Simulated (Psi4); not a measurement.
**CH2NOSn (SMILES O=C=[N][SnH2]): UDSD-PBEP86/def2-SVP (core potential, density fitting for correlation)**

Aim: the energy change on altering one bond length of CH2NOSn at UDSD-PBEP86/def2-SVP (core potential, density fitting for correlation), from 2 runs. 

The results are computed with Psi4 1.11.

1 further run of the same task is left out (set aside as unsound or not needed).

### Step 1. The molecule

CH2NOSn has 6 atoms, charge 0, and is taken as a doublet. SMILES: `O=C=[N][SnH2]`. The shape is that of a PBE0-D4/def2-TZVP optimisation.

Bond lengths: O1–C2 1.169 Å, C2–N3 1.200 Å, N3–Sn4 2.028 Å, Sn4–H5 1.720 Å, Sn4–H6 1.722 Å. Angles: O1–C2–N3 177.0°, C2–N3–Sn4 143.1°, N3–Sn4–H5 103.3°, N3–Sn4–H6 104.0°, H5–Sn4–H6 112.0°.

### Step 2. A single-point energy at UDSD-PBEP86/def2-SVP (core potential, density fitting for correlation)

Input file ch2nosn.xyz:

```xyz
6
CH2NOSn
O      1.570300    -2.129800     1.227400
C      1.069400    -1.201300     0.724700
N      0.608600    -0.217300     0.215700
Sn    -1.068500     0.526400    -0.649600
H     -0.474600     1.299100    -2.067100
H     -1.663100     1.659000     0.502600
```

Input file run_ase.py:

```python
import numpy as np
from ase.calculators.psi4 import Psi4
from ase.io import read

atoms = read('ch2nosn.xyz')
calc = Psi4(atoms=atoms, method='dsd-pbep86', basis='def2-SVP', memory='1600MB', num_threads=1, charge=0, multiplicity=2, label='ch2nosn', reference='uks')
calc.psi4.set_options({'puream': True, 'e_convergence': 1e-09, 'd_convergence': 1e-08, 'scf_type': 'pk', 'dft_radial_points': 99, 'dft_spherical_points': 590, 'num_frozen_docc': 7, 'maxiter': 100})
atoms.calc = calc

print(f'energy: {atoms.get_potential_energy():.6f} eV')
```

Started as:

```console
python run_ase.py
```

ch2nosn.dat:

```text
[...]
    !!!  WARNING: ECP capability is in beta. Please check occupations closely.  !!!
[...]
  Running in c1 symmetry.
[...]
  Nuclear repulsion =  157.383906890994950
[...]
  Multiplicity = 2
[...]
  Nalpha       = 23
  Nbeta        = 22
[...]
    Number of basis functions: 78
[...]
   @UKS iter   1:  -382.20495272966934   -1.95150e+00   7.41565e-03 DIIS/ADIIS
[...]
   @UKS iter  16:  -382.34348860110299   -2.44427e-12   6.82730e-09 DIIS
[...]
   @S^2 Observed:                7.537473859E-01
[...]
    Orbital Energies [Eh]
    ---------------------
    Alpha Occupied:
       1A    -20.090735     2A    -15.137624     3A    -11.009268
       4A     -5.635364     5A     -3.880148     6A     -3.877157
       7A     -3.873527     8A     -1.315016     9A     -1.264108
      10A     -1.255848    11A     -1.255155    12A     -1.251139
      13A     -1.250572    14A     -1.111720    15A     -0.699062
      16A     -0.633813    17A     -0.576378    18A     -0.575077
      19A     -0.533133    20A     -0.449308    21A     -0.411123
      22A     -0.380404    23A     -0.306460
    Alpha Virtual:
      24A      0.040732    25A      0.085062    26A      0.102085
[...]
  @UKS Final Energy:  -382.34348860110299
   => Energetics <=
    Nuclear Repulsion Energy =            157.3839068909949503
    One-Electron Energy =                -918.2919386682644927
    Two-Electron Energy =                 389.9564913837983795
    DFT Exchange-Correlation Energy =     -11.3919482076317884
    Empirical Dispersion Energy =           0.0000000000000000
    VV10 Nonlocal Energy =                  0.0000000000000000
    Total Energy =                       -382.3434886011029903
[...]
 Multipole Moments:
 ------------------------------------------------------------------------------------
     Multipole            Electronic (a.u.)      Nuclear  (a.u.)        Total (a.u.)
 ------------------------------------------------------------------------------------
 L = 1.  Multiply by 2.5417464519 to convert [e a0] to [Debye]
 Dipole X            :        -40.1095257           38.9273594           -1.1821663
 Dipole Y            :         29.3842939          -28.7790784            0.6052156
 Dipole Z            :        -25.2972454           24.6250062           -0.6722392
 Magnitude           :                                                    1.4885256
[...]
```

The script printed:

```text
energy: -10412.151137 eV
```

It took 11 s on 1 thread of Intel Xeon 6975P-C (Granite Rapids), shared host; peak memory 0.89 GiB.

### Step 3. The distorted shape, same level

Input file input.json:

```json
{
  "schema_name": "qcschema_input",
  "schema_version": 1,
  "molecule": {
    "schema_name": "qcschema_molecule",
    "schema_version": 2,
    "symbols": ["O", "C", "N", "Sn", "H", "H"],
    "geometry": [2.63071797, -4.46283013, 3.12311824, 1.68415416, -2.70821942, 2.17315292, 0.81336836, -0.84872891, 1.21128232, -2.35589132, 0.5566604, -0.4238977, -0.89686402, 2.45494321, -3.90625287, -3.47952248, 2.69696421, 1.75344475],
    "molecular_charge": 0,
    "molecular_multiplicity": 2,
    "fix_symmetry": "c1"
  },
  "driver": "energy",
  "model": {
    "method": "dsd-pbep86",
    "basis": "def2-SVP"
  },
  "keywords": {
    "reference": "uks",
    "puream": true,
    "e_convergence": 1e-09,
    "d_convergence": 1e-08,
    "scf_type": "pk",
    "dft_radial_points": 99,
    "dft_spherical_points": 590,
    "num_frozen_docc": 7,
    "maxiter": 100
  }
}
```

Started as:

```console
psi4 --qcschema input.json -n 1 --memory 1600MB
```

stdout:

```text
[...]
    !!!  WARNING: ECP capability is in beta. Please check occupations closely.  !!!
[...]
  Running in c1 symmetry.
[...]
  Nuclear repulsion =  155.524930615842095
[...]
  Multiplicity = 2
[...]
  Nalpha       = 23
  Nbeta        = 22
[...]
    Number of basis functions: 78
[...]
   @UKS iter   1:  -382.17045480502287   -1.97504e+00   7.30053e-03 ADIIS/DIIS
[...]
   @UKS iter  18:  -382.30838931551114   -2.89901e-12   6.96171e-09 DIIS
[...]
   @S^2 Observed:                8.070616485E-01
[...]
    Orbital Energies [Eh]
    ---------------------
    Alpha Occupied:
       1A    -20.095828     2A    -15.143176     3A    -11.014909
       4A     -5.644023     5A     -3.888992     6A     -3.885345
       7A     -3.881548     8A     -1.319798     9A     -1.271156
      10A     -1.264175    11A     -1.261742    12A     -1.259337
      13A     -1.257512    14A     -1.117267    15A     -0.694437
      16A     -0.636402    17A     -0.580983    18A     -0.578821
      19A     -0.523617    20A     -0.430290    21A     -0.413911
      22A     -0.384060    23A     -0.314347
    Alpha Virtual:
      24A      0.009405    25A      0.046759    26A      0.092299
[...]
  @UKS Final Energy:  -382.30838931551114
   => Energetics <=
    Nuclear Repulsion Energy =            155.5249306158420950
    One-Electron Energy =                -914.3576662039274652
    Two-Electron Energy =                 387.8971848978814023
    DFT Exchange-Correlation Energy =     -11.3728386253071516
    Empirical Dispersion Energy =           0.0000000000000000
    VV10 Nonlocal Energy =                  0.0000000000000000
    Total Energy =                       -382.3083893155111355
[...]
 Multipole Moments:
 ------------------------------------------------------------------------------------
     Multipole            Electronic (a.u.)      Nuclear  (a.u.)        Total (a.u.)
 ------------------------------------------------------------------------------------
 L = 1.  Multiply by 2.5417464519 to convert [e a0] to [Debye]
 Dipole X            :        -40.3989948           39.1709151           -1.2280797
 Dipole Y            :         28.9135786          -28.4621977            0.4513809
 Dipole Z            :        -24.3719240           24.0436963           -0.3282278
 Magnitude           :                                                    1.3489470
[...]
```

The result, in JSON:

```text
{
 "driver": "energy",
 "model": {
  "method": "dsd-pbep86",
  "basis": "def2-SVP"
 },
 "success": true,
 "return_result": -382.6042637210209,
 "properties": {
  "calcinfo_nbasis": 78,
  "calcinfo_nmo": 78,
  "calcinfo_nalpha": 23,
  "calcinfo_nbeta": 22,
  "calcinfo_natom": 6,
  "nuclear_repulsion_energy": 155.5249306158421,
  "return_energy": -382.6042637210209,
  "scf_one_electron_energy": -914.3576662039275,
  "scf_two_electron_energy": 387.8971848978814,
  "scf_xc_energy": -11.372838625307152,
  "scf_dipole_moment": [-1.2280797256207094, 0.4513809393470254, -0.32822775624293143],
  "scf_total_energy": -382.30838931551114,
  "scf_iterations": 18
 }
}
```

It took 12 s on 1 thread of Intel Xeon 6975P-C (Granite Rapids), shared host; peak memory 0.85 GiB.

### Step 4. Results

At UDSD-PBEP86/def2-SVP (core potential, density fitting for correlation), 7 core orbitals frozen:

```
                                                                 quantity          value
                                                first shape: total energy  -382.63950 Eh
    first shape: HOMO energy (SCF part's orbitals) (highest over α and β)       -8.34 eV
     first shape: LUMO energy (SCF part's orbitals) (lowest over α and β)       -1.70 eV
                                                        first shape: ⟨S²⟩          0.754
                                            distorted shape: total energy  -382.60426 Eh
distorted shape: HOMO energy (SCF part's orbitals) (highest over α and β)       -8.55 eV
 distorted shape: LUMO energy (SCF part's orbitals) (lowest over α and β)       -2.05 eV
                                                    distorted shape: ⟨S²⟩          0.807
       energy change with the Sn4–H5 bond stretched from 1.720 to 2.236 Å       0.959 eV
```

What this shows: With the Sn4–H5 bond stretched from 1.720 to 2.236 Å the energy rises by 0.96 eV (92.5 kJ/mol). The first shape isn't relaxed at this level, so the change isn't measured from a minimum.
